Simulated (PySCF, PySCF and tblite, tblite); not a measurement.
# C6H9N: a path driven as pyramidal inversion, and NMR exchange

Aim: the barrier and rate of pyramidal inversion in C6H9N (`C=CC1=CN(C)C1`), and what it does to NMR lines.

Programs: PySCF 2.14.0 with density-fitted response routines of our own, and tblite 0.8.0. All values are computed, except where a source is named. Atoms count from 0 throughout.

## (1) The starting structure

16 atoms, charge 0, multiplicity 1; geometry from: force field or distance geometry start.

Bonds of the start (Å): C0–C1 1.34, C0–H7 1.09, C0–H8 1.08, C1–C2 1.53, C1–H9 1.09, C2–C3 1.35, C2–C6 1.51, C3–H10 1.10, C3–N4 1.31, C5–H11 1.09, C5–H12 1.08, C5–H13 1.09, C6–H14 1.09, C6–H15 1.10, N4–C5 1.46, N4–C6 1.45.

## (2) GFN2-xTB relaxation, start minimum

Job settings and geometry (Å):

```
{"job": {"xc": "GFN2-xTB", "basis": "xTB", "kind": "relax"}, "charge": 0, "multiplicity": 1}
C      2.963100     0.187200    -0.811400
C      2.044500    -0.705800    -0.425900
C      0.610000    -0.339100    -0.044200
C     -0.497700    -1.015600     0.331200
N     -1.248200     0.043200     0.519000
C     -2.615100     0.125500     0.025300
C     -0.228700     0.918700    -0.025600
H      2.720800     1.249500    -0.887200
H      3.970300    -0.119400    -1.058100
H      2.315100    -1.761000    -0.337000
H     -0.670700    -2.094400     0.476400
H     -3.027600     1.114300     0.241500
H     -2.670800    -0.045700    -1.042700
H     -3.235500    -0.615500     0.529400
H     -0.491000     1.368400    -0.987300
H      0.054100     1.698600     0.700600
```

The run is started by

```
$ OMP_NUM_THREADS=1 python ens_run.py task.json out
```

One launch serves the whole session.

Log:

```text
step      E/eV     max force
  0    -551.30964    4.800
  1    -551.57939    2.772
  2    -551.68438    0.987
  3    -551.71153    0.514
  4    -551.72693    0.388
  5    -551.73671    0.202
  6    -551.74179    0.205
  7    -551.74815    0.221
  8    -551.75110    0.141
  9    -551.75264    0.085
 10    -551.75349    0.070
 11    -551.75417    0.080
 12    -551.75472    0.076
 13    -551.75526    0.063
 14    -551.75578    0.062
 15    -551.75633    0.069
 16    -551.75701    0.069
 17    -551.75795    0.092
 18    -551.75905    0.098
 19    -551.75991    0.067
 20    -551.76041    0.055
 21    -551.76073    0.051
 22    -551.76104    0.047
 23    -551.76137    0.038
 24    -551.76164    0.041
 25    -551.76191    0.054
 26    -551.76222    0.061
 27    -551.76260    0.049
 28    -551.76294    0.039
 29    -551.76318    0.035
 30    -551.76341    0.044
 31    -551.76371    0.049
 32    -551.76405    0.043
 33    -551.76432    0.034
 34    -551.76449    0.035
 35    -551.76460    0.027
 36    -551.76470    0.026
 37    -551.76476    0.018
 38    -551.76479    0.015
 39    -551.76482    0.017
 40    -551.76487    0.024
 41    -551.76492    0.024
 42    -551.76496    0.016
 43    -551.76499    0.013
 44    -551.76500    0.011
 45    -551.76503    0.014
 46    -551.76505    0.017
 47    -551.76508    0.016
 48    -551.76510    0.016
 49    -551.76513    0.013
 50    -551.76516    0.014
 51    -551.76518    0.017
 52    -551.76520    0.015
 53    -551.76522    0.010
 54    -551.76524    0.012
 55    -551.76527    0.012
 56    -551.76529    0.013
 57    -551.76531    0.014
 58    -551.76533    0.014
 59    -551.76535    0.011
 60    -551.76537    0.009
 61    -551.76538    0.009
 62    -551.76539    0.010
 63    -551.76541    0.015
 64    -551.76544    0.014
 65    -551.76545    0.008
 66    -551.76546    0.004
 67    -551.76546    0.004
 68    -551.76546    0.003
 69    -551.76546    0.002
```

The energy fell by 0.456 eV, and the atoms moved 0.10 Å (root mean square).

## (3) Relaxed scan, inversion

Job settings and geometry (Å):

```
{"job": {"xc": "GFN2-xTB", "basis": "xTB", "coordinate": [["t", [6, 3, 5, 4], 0.3333333333333333], ["t", [3, 5, 6, 4], 0.3333333333333333], ["t", [5, 6, 3, 4], 0.3333333333333333]], "kind": "drive"}, "charge": 0, "multiplicity": 1}
C      2.916349     0.223885    -0.762376
C      2.014559    -0.686624    -0.391166
C      0.646226    -0.401168    -0.126289
C     -0.451521    -1.084589     0.281575
N     -1.257243     0.038331     0.459197
C     -2.630316     0.151292     0.055257
C     -0.174323     0.873937    -0.093708
H      2.652268     1.262275    -0.872414
H      3.939749    -0.038894    -0.963415
H      2.298903    -1.726720    -0.287435
H     -0.715385    -2.103373     0.496937
H     -3.016758     1.118374     0.378863
H     -2.765903     0.064609    -1.032211
H     -3.204717    -0.637588     0.540290
H     -0.409807     1.297978    -1.069743
H      0.150321     1.657219     0.590631
```

Log:

```text
point  coordinate     E/eV
  0    -23.500     -551.74793
  1    -16.000     -551.71165
  2     -8.000     -551.68745
  3     -0.200     -551.67118
  4      7.800     -551.67847
  5     15.900     -551.71198
  6     23.400     -551.74426
  7     30.600     -551.76293
```

The highest point is number 3, 1.8 kcal/mol above the first.

## (4) Nudged elastic band, leg 1

Changed since step 3:

```diff
@@ -1,2 +1,2 @@
-{"job": {"xc": "GFN2-xTB", "basis": "xTB", "coordinate": [["t", [6, 3, 5, 4], 0.3333333333333333], ["t", [3, 5, 6, 4], 0.3333333333333333], ["t", [5, 6, 3, 4], 0.3333333333333333]], "kind": "drive"}, "charge": 0, "multiplicity": 1}
+{"job": {"xc": "GFN2-xTB", "basis": "xTB", "kind": "neb"}, "charge": 0, "multiplicity": 1}
 C      2.916349     0.223885    -0.762376
```

Log:

```text
image   E - E0 / eV
  0       0.0000
  1       0.0163
  2       0.0675
  3       0.0880
  4       0.0382
  5       0.0102
  6      -0.0000
```

The highest point is number 3, 2.0 kcal/mol above the first.

## (5) Saddle search, leg 1

Job settings and geometry (Å):

```
{"job": {"xc": "GFN2-xTB", "basis": "xTB", "kind": "saddle"}, "charge": 0, "multiplicity": 1}
C      2.982843     0.240193    -0.468143
C      2.064190    -0.670004    -0.130404
C      0.678097    -0.409615     0.008837
C     -0.452519    -1.117504     0.288848
N     -1.312617    -0.067800     0.088279
C     -2.690287     0.176508     0.346523
C     -0.191001     0.826954    -0.177987
H      2.714557     1.265698    -0.657925
H      4.023693    -0.012533    -0.561983
H      2.360685    -1.694461     0.060699
H     -0.714019    -2.125126     0.554751
H     -2.825724     1.081498     0.947359
H     -3.250192     0.303359    -0.589579
H     -3.111605    -0.669879     0.888690
H     -0.212850     1.268126    -1.173826
H     -0.063252     1.604586     0.575860
```

Log:

```text
step      E/eV     max force
  0    -551.67744   0.0360
  1    -551.67521   0.1367
  2    -551.67587   0.0390
  3    -551.67569   0.0331
  4    -551.67643   0.1042
  5    -551.67621   0.0116
  6    -551.67677   0.0147
  7    -551.67719   0.0300
  8    -551.67751   0.0323
  9    -551.67772   0.0315
 10    -551.67783   0.0139
 11    -551.67786   0.0033
lowest wavenumbers (cm-1): -186.7 97.5 128.2 154.0 216.4 307.9
```

Point group Cs; 1 imaginary mode, 187i cm⁻¹, carried by N4, C5, H11, H12. Steps downhill from it reached both ends.

## (6) Shieldings, start: PBE0/pcSseg-1

Job settings and geometry (Å):

```
{"job": {"kind": "nmr", "xc": "PBE0", "basis": "pcSseg-1", "pop": false}, "charge": 0, "multiplicity": 1}
C      2.916349     0.223885    -0.762376
C      2.014559    -0.686624    -0.391166
C      0.646226    -0.401168    -0.126289
C     -0.451521    -1.084589     0.281575
N     -1.257243     0.038331     0.459197
C     -2.630316     0.151292     0.055257
C     -0.174323     0.873937    -0.093708
H      2.652268     1.262275    -0.872414
H      3.939749    -0.038894    -0.963415
H      2.298903    -1.726720    -0.287435
H     -0.715385    -2.103373     0.496937
H     -3.016758     1.118374     0.378863
H     -2.765903     0.064609    -1.032211
H     -3.204717    -0.637588     0.540290
H     -0.409807     1.297978    -1.069743
H      0.150321     1.657219     0.590631
```

Log:

```text
coarse grid: 13160 points
cycle   1  E = -288.2502730170  dE =  1.088e+00  |g| = 3.782e-01  |ddm| = 3.630e+00
cycle   2  E = -288.2312196002  dE =  1.905e-02  |g| = 4.672e-01  |ddm| = 9.100e-01
cycle   3  E = -288.2875308673  dE = -5.631e-02  |g| = 1.370e-01  |ddm| = 5.889e-01
cycle   4  E = -288.2922954335  dE = -4.765e-03  |g| = 3.441e-02  |ddm| = 1.714e-01
cycle   5  E = -288.2925479926  dE = -2.526e-04  |g| = 1.205e-02  |ddm| = 3.964e-02
cycle   6  E = -288.2925763134  dE = -2.832e-05  |g| = 3.259e-03  |ddm| = 1.034e-02
cycle   7  E = -288.2925784925  dE = -2.179e-06  |g| = 4.504e-04  |ddm| = 2.879e-03
final grid: 126592 points
cycle   8  E = -288.3339565473  dE = -3.514e-05  |g| = 7.534e-03  |ddm| = 3.323e-02
cycle   9  E = -288.3339565520  dE = -4.739e-09  |g| = 7.622e-03  |ddm| = 1.548e-02
cycle  10  E = -288.3339716765  dE = -1.512e-05  |g| = 7.386e-04  |ddm| = 8.014e-03
cycle  11  E = -288.3339717880  dE = -1.115e-07  |g| = 2.393e-04  |ddm| = 8.075e-04
cycle  12  E = -288.3339717988  dE = -1.074e-08  |g| = 1.045e-04  |ddm| = 2.783e-04
cycle  13  E = -288.3339718014  dE = -2.623e-09  |g| = 2.615e-05  |ddm| = 1.230e-04
cycle  14  E = -288.3339718015  dE = -1.666e-10  |g| = 7.621e-06  |ddm| = 3.272e-05
converged SCF energy = -288.3339718015

GIAO shielding tensors (ppm)
atom      isotropic    diamagn.    paramagn.     s11        s22        s33       span
  0 C       77.777     255.092    -177.315    -24.237     89.145    168.422    192.659
  1 C       51.745     251.449    -199.704    -62.697     54.159    163.773    226.469
  2 C       59.388     259.733    -200.345    -29.763     59.593    148.335    178.099
  3 C       36.008     252.840    -216.831    -31.445     27.824    111.646    143.091
  4 N      173.237     327.941    -154.703    103.688    191.154    224.870    121.181
  5 C      147.259     244.254     -96.995    122.473    134.178    185.126     62.653
  6 C      126.337     249.646    -123.309    107.899    113.179    157.933     50.034
  7 H       26.786      32.722      -5.936     24.289     25.288     30.782      6.493
  8 H       26.945      27.992      -1.046     24.832     25.806     30.197      5.366
  9 H       25.227      30.134      -4.907     23.791     24.206     27.686      3.895
 10 H       25.295      33.812      -8.516     23.781     25.200     26.904      3.123
 11 H       28.920      28.413       0.507     24.885     26.850     35.024     10.139
 12 H       29.206      28.948       0.258     25.289     27.135     35.194      9.905
 13 H       28.764      28.328       0.437     24.835     26.766     34.693      9.858
 14 H       28.279      32.136      -3.857     25.822     28.052     30.964      5.142
 15 H       27.553      31.374      -3.821     23.983     26.912     31.763      7.780
```

It took 13 s on 1 thread of Arm Neoverse V2, shared host; peak memory 0.75 GiB.

Key values: HOMO -5.30 eV, LUMO -0.45 eV; dipole 1.63 D.

## (7) Shieldings, saddle of leg 1: PBE0/pcSseg-1

Job settings and geometry (Å):

```
{"job": {"kind": "nmr", "xc": "PBE0", "basis": "pcSseg-1", "pop": false}, "charge": 0, "multiplicity": 1}
C      2.981505     0.234865    -0.490445
C      2.066164    -0.668603    -0.127099
C      0.679620    -0.409373     0.006610
C     -0.443625    -1.103386     0.346432
N     -1.297999    -0.042498     0.197728
C     -2.694009     0.176400     0.343912
C     -0.190745     0.826419    -0.184440
H      2.708614     1.252886    -0.711681
H      4.023357    -0.016862    -0.576312
H      2.366754    -1.686732     0.090192
H     -0.702010    -2.103966     0.640062
H     -2.900416     0.942825     1.101335
H     -3.148561     0.499750    -0.600900
H     -3.166142    -0.754901     0.655128
H     -0.264916     1.206898    -1.203167
H     -0.017592     1.646278     0.512645
```

Log:

```text
coarse grid: 13160 points
cycle   1  E = -288.2322331561  dE =  1.148e+00  |g| = 4.209e-01  |ddm| = 3.636e+00
cycle   2  E = -288.1701467188  dE =  6.209e-02  |g| = 6.379e-01  |ddm| = 1.161e+00
cycle   3  E = -288.2804961392  dE = -1.103e-01  |g| = 1.588e-01  |ddm| = 8.085e-01
cycle   4  E = -288.2868062142  dE = -6.310e-03  |g| = 3.419e-02  |ddm| = 1.915e-01
cycle   5  E = -288.2870358753  dE = -2.297e-04  |g| = 1.506e-02  |ddm| = 4.039e-02
cycle   6  E = -288.2870843178  dE = -4.844e-05  |g| = 2.476e-03  |ddm| = 1.190e-02
cycle   7  E = -288.2870855745  dE = -1.257e-06  |g| = 6.620e-04  |ddm| = 2.273e-03
final grid: 126592 points
cycle   8  E = -288.3280601397  dE = -3.540e-05  |g| = 7.452e-03  |ddm| = 3.781e-02
cycle   9  E = -288.3280595514  dE =  5.883e-07  |g| = 7.745e-03  |ddm| = 1.493e-02
cycle  10  E = -288.3280747055  dE = -1.515e-05  |g| = 1.185e-03  |ddm| = 7.797e-03
cycle  11  E = -288.3280750037  dE = -2.982e-07  |g| = 2.832e-04  |ddm| = 1.205e-03
cycle  12  E = -288.3280750188  dE = -1.507e-08  |g| = 1.398e-04  |ddm| = 3.832e-04
cycle  13  E = -288.3280750236  dE = -4.884e-09  |g| = 1.780e-05  |ddm| = 1.457e-04
cycle  14  E = -288.3280750237  dE = -6.935e-11  |g| = 7.638e-06  |ddm| = 2.576e-05
converged SCF energy = -288.3280750237

GIAO shielding tensors (ppm)
atom      isotropic    diamagn.    paramagn.     s11        s22        s33       span
  0 C       85.476     254.978    -169.502    -12.430    100.957    167.900    180.330
  1 C       52.812     250.789    -197.977    -61.529     55.821    164.143    225.672
  2 C       66.734     259.911    -193.177    -11.042     63.680    147.565    158.607
  3 C       40.408     252.230    -211.822    -24.388     38.767    106.845    131.233
  4 N      174.850     333.486    -158.636    101.628    193.863    229.058    127.430
  5 C      150.996     241.899     -90.903    127.135    138.375    187.478     60.343
  6 C      128.652     249.147    -120.494    111.792    117.193    156.973     45.180
  7 H       27.062      32.881      -5.819     24.914     25.249     31.022      6.108
  8 H       27.284      28.153      -0.869     25.157     25.948     30.748      5.591
  9 H       25.321      30.025      -4.704     24.022     24.203     27.740      3.718
 10 H       25.390      33.641      -8.251     23.997     25.070     27.103      3.105
 11 H       28.381      27.795       0.586     23.396     26.694     35.054     11.659
 12 H       28.378      27.788       0.590     23.388     26.683     35.062     11.674
 13 H       28.612      28.015       0.597     25.134     26.607     34.095      8.961
 14 H       27.728      31.664      -3.936     24.707     27.230     31.245      6.538
 15 H       27.729      31.666      -3.937     24.711     27.231     31.246      6.535
```

Wall time 18 s (1 thread of Arm Neoverse V2, shared host); peak memory 0.83 GiB.

Key values: HOMO -4.81 eV, LUMO -0.13 eV; dipole 2.71 D.

Orbitals, density, ELF and potential are computed afterwards from the orbital file.

Frontier orbitals at PBE0/pcSseg-1, with the share of their density that lies nearest to each atom:

| orbital | energy (eV) | lies on |
| --- | --- | --- |
| HOMO | -4.81 | N4 26 %; C2 25 %; C0 19 % |
| LUMO | -0.13 | C3 25 %; C0 18 %; C1 13 % |

ELF in a plane through or near 12 of the atoms.

Ten even steps from ' ' (0.00) to '@' (1.00):
```
                                                        
                                                        
                                                        
                            **##++                      
              --##%%--    --@@@@@@++                    
              %%@@@@##    --@@@@@@++    ..              
              %%@@@@%%....--%%@@##..  ##@@@@++          
              ==@@@@##--==##--::==    @@@@@@@@..        
      ..%%%%==::++++--%%..##==**##==--@@@@@@##          
      **@@@@@@++%%--++%%%%--::**--**##--%%**::          
      ##@@@@@@==--**::--%%@@++%%==####++==::            
      ==@@@@##==++==    ##++++****----****::            
        ....--@@@@@@::  ::++++==..    --::              
            --@@@@@@::  ..==**==                        
            ..%%@@##        ....                        
              ..::                                      
                                                        
                                                        
                                                        
                                                        
```
The map spans 13.3 Å across and 9.6 Å up, centred on the molecule. Atoms in the plane (x, y in Å): C0 (-3.0, -0.3), C1 (-2.1, 0.6), C2 (-0.7, 0.4), C3 (0.5, 1.2), N4 (1.3, 0.1), C5 (2.7, -0.1), C6 (0.2, -0.8), H7 (-2.7, -1.4), H8 (-4.1, -0.1), H9 (-2.4, 1.7), H10 (0.7, 2.2), H13 (3.2, 0.9).

log10 of the density (e/Å³) in the same plane.

Ten even steps from ' ' (-4.0) to '@' (1.6):
```
                                                        
                                                        
                          ..::::....                    
              ....::......::------::..                  
            ..----==--::--==++++++==::......            
          ..::==++++======++**##**==--::--::..          
        ..::--++**##**++++**####**======++==--::        
      ..::--==++**##******##@@%%**++++****++==::        
    ..--==++++**##@@##############****####**==--..      
    ::--++****####%%####@@##**##@@########**==--..      
    ::--++####@@%%******##############@@##++==::..      
    ::--++****####**++++**##@@##******##**++==::..      
    ..::--==++####**====++**##**++====++++==--::        
      ..::--==****++==--++******==----====--::..        
        ..::--======--::--======--::::::::....          
          ..::::--::::::::------::........              
              ....      ..........                      
                                                        
                                                        
                                                        
```
The map spans 13.3 Å across and 9.6 Å up, centred on the molecule. Atoms in the plane (x, y in Å): C0 (-3.0, -0.3), C1 (-2.1, 0.6), C2 (-0.7, 0.4), C3 (0.5, 1.2), N4 (1.3, 0.1), C5 (2.7, -0.1), C6 (0.2, -0.8), H7 (-2.7, -1.4), H8 (-4.1, -0.1), H9 (-2.4, 1.7), H10 (0.7, 2.2), H13 (3.2, 0.9).

On the surface of density 0.002 e/bohr³ the electrostatic potential runs from -1.19 V near C0 to 1.06 V near H10.

## (8) Kinetics and line shapes

Job settings and geometry (Å):

```
{"job": {"smiles": "C=CC1=CN(C)C1", "charge": 0, "mult": 1, "motion": "inversion", "what": "nitrogen in a small ring", "atoms": [4], "drives": [{"terms": [["t", [6, 3, 5, 4], 0.3333333333333333], ["t", [3, 5, 6, 4], 0.3333333333333333], ["t", [5, 6, 3, 4], 0.3333333333333333]], "neg": true, "n": 8}], "study": "path", "level": {"kind": "nmr", "xc": "PBE0", "basis": "pcSseg-1"}, "fields": [270, 300, 600], "first": 0, "seed": 427, "kind": "path"}, "charge": 0, "multiplicity": 1}
C      2.916349     0.223885    -0.762376
C      2.014559    -0.686624    -0.391166
C      0.646226    -0.401168    -0.126289
C     -0.451521    -1.084589     0.281575
N     -1.257243     0.038331     0.459197
C     -2.630316     0.151292     0.055257
C     -0.174323     0.873937    -0.093708
H      2.652268     1.262275    -0.872414
H      3.939749    -0.038894    -0.963415
H      2.298903    -1.726720    -0.287435
H     -0.715385    -2.103373     0.496937
H     -3.016758     1.118374     0.378863
H     -2.765903     0.064609    -1.032211
H     -3.204717    -0.637588     0.540290
H     -0.409807     1.297978    -1.069743
H      0.150321     1.657219     0.590631
```

Log:

```text
stationary points (kcal/mol above the start)
  n  kind          group   xTB      DFT    lowest mode
  0  minimum      C1       0.00     0.00     101.9
  1  saddle       Cs       2.02     3.79    -186.7
  2  minimum      C1      -0.00     0.00     102.1

GFN2-xTB energies: T/K, barrier G, reaction G (kcal/mol), k forward, k back (1/s)
 150.00     1.50     0.00   2.01e+10   2.02e+10
 200.00     1.53     0.00   8.82e+10   8.88e+10
 250.00     1.58     0.00   2.18e+11    2.2e+11
 298.15     1.63     0.00   3.95e+11   3.98e+11
 350.00     1.71     0.01   6.26e+11   6.31e+11
 400.00     1.79     0.01   8.73e+11    8.8e+11
 500.00     2.00     0.01   1.39e+12    1.4e+12

PBE0/pcSseg-1 + D3(BJ) energies: T/K, barrier G, reaction G (kcal/mol), k forward, k back (1/s)
 150.00     3.28     0.00   5.26e+07    5.3e+07
 200.00     3.30     0.00   1.02e+09   1.03e+09
 250.00     3.35     0.00   6.17e+09   6.22e+09
 298.15     3.40     0.00   1.99e+10      2e+10
 350.00     3.48     0.01    4.9e+10   4.94e+10
 400.00     3.57     0.01    9.4e+10   9.47e+10
 500.00     3.77     0.01   2.34e+11   2.36e+11
```

Barriers by level (kcal/mol; entropies in cal/(mol K)). Zero-point and thermal terms come from xTB in every row. ΔG‡ leaves symmetry out; the rate counts one path; effective ΔG‡, where given, is the barrier that would give that rate by Eyring's equation alone:

| level | ΔE‡ | with zero-point | ΔH‡ | ΔS‡ | ΔG‡ (298 K) | ΔE of reaction | k at 298 K (1/s) | effective ΔG‡ |
| --- | --- | --- | --- | --- | --- | --- | --- | --- |
| GFN2-xTB | 2.02 | 1.50 | 1.28 | -1.2 | 1.63 | 0.00 | 4e+11 | 1.63 |
| PBE0/pcSseg-1 + D3(BJ) | 3.79 | 3.28 | 3.05 | -1.2 | 3.40 | 0.00 | 2e+10 | 3.40 |

Sites that the driver pairs across this motion, and where their lines would merge (no couplings; faster rotations or exchange between molecules can average them sooner):

| nucleus | sites: shielding (ppm) | proton frequency (MHz) | spread (Hz) | coalescence (K) | lines at 298 K |
| --- | --- | --- | --- | --- | --- |
| ¹H | H14: 28.28; H15: 27.55 | 270 | 196 | 75 | 1 |
| ¹H | H14: 28.28; H15: 27.55 | 300 | 218 | 75 | 1 |
| ¹H | H14: 28.28; H15: 27.55 | 600 | 436 | 77 | 1 |

## (9) Results

| quantity | value |
| --- | --- |
| barrier (PBE0/pcSseg-1 + D3(BJ)) | ΔE‡ 3.8, ΔG‡(298 K) 3.4 kcal/mol |
| barrier (GFN2-xTB) | ΔE‡ 2.0 kcal/mol |
| rate at 298 K | 2e+10 s⁻¹ |
| end of the path | the start, renumbered or mirrored |
| coalescence of ¹H H14 | 77 K at 600 MHz |

In words: DFT puts the top 3.8 kcal/mol above the start (xTB: 2.0); the rate from the DFT barrier is 2e+10 s⁻¹ at 298 K. An error of 1.4 kcal/mol changes that rate tenfold. The ¹H lines of H14 and its partners, 436 Hz apart at 600 MHz, merge at 77 K, so by this path alone the exchange at 298 K is fast for them; other paths were not followed.
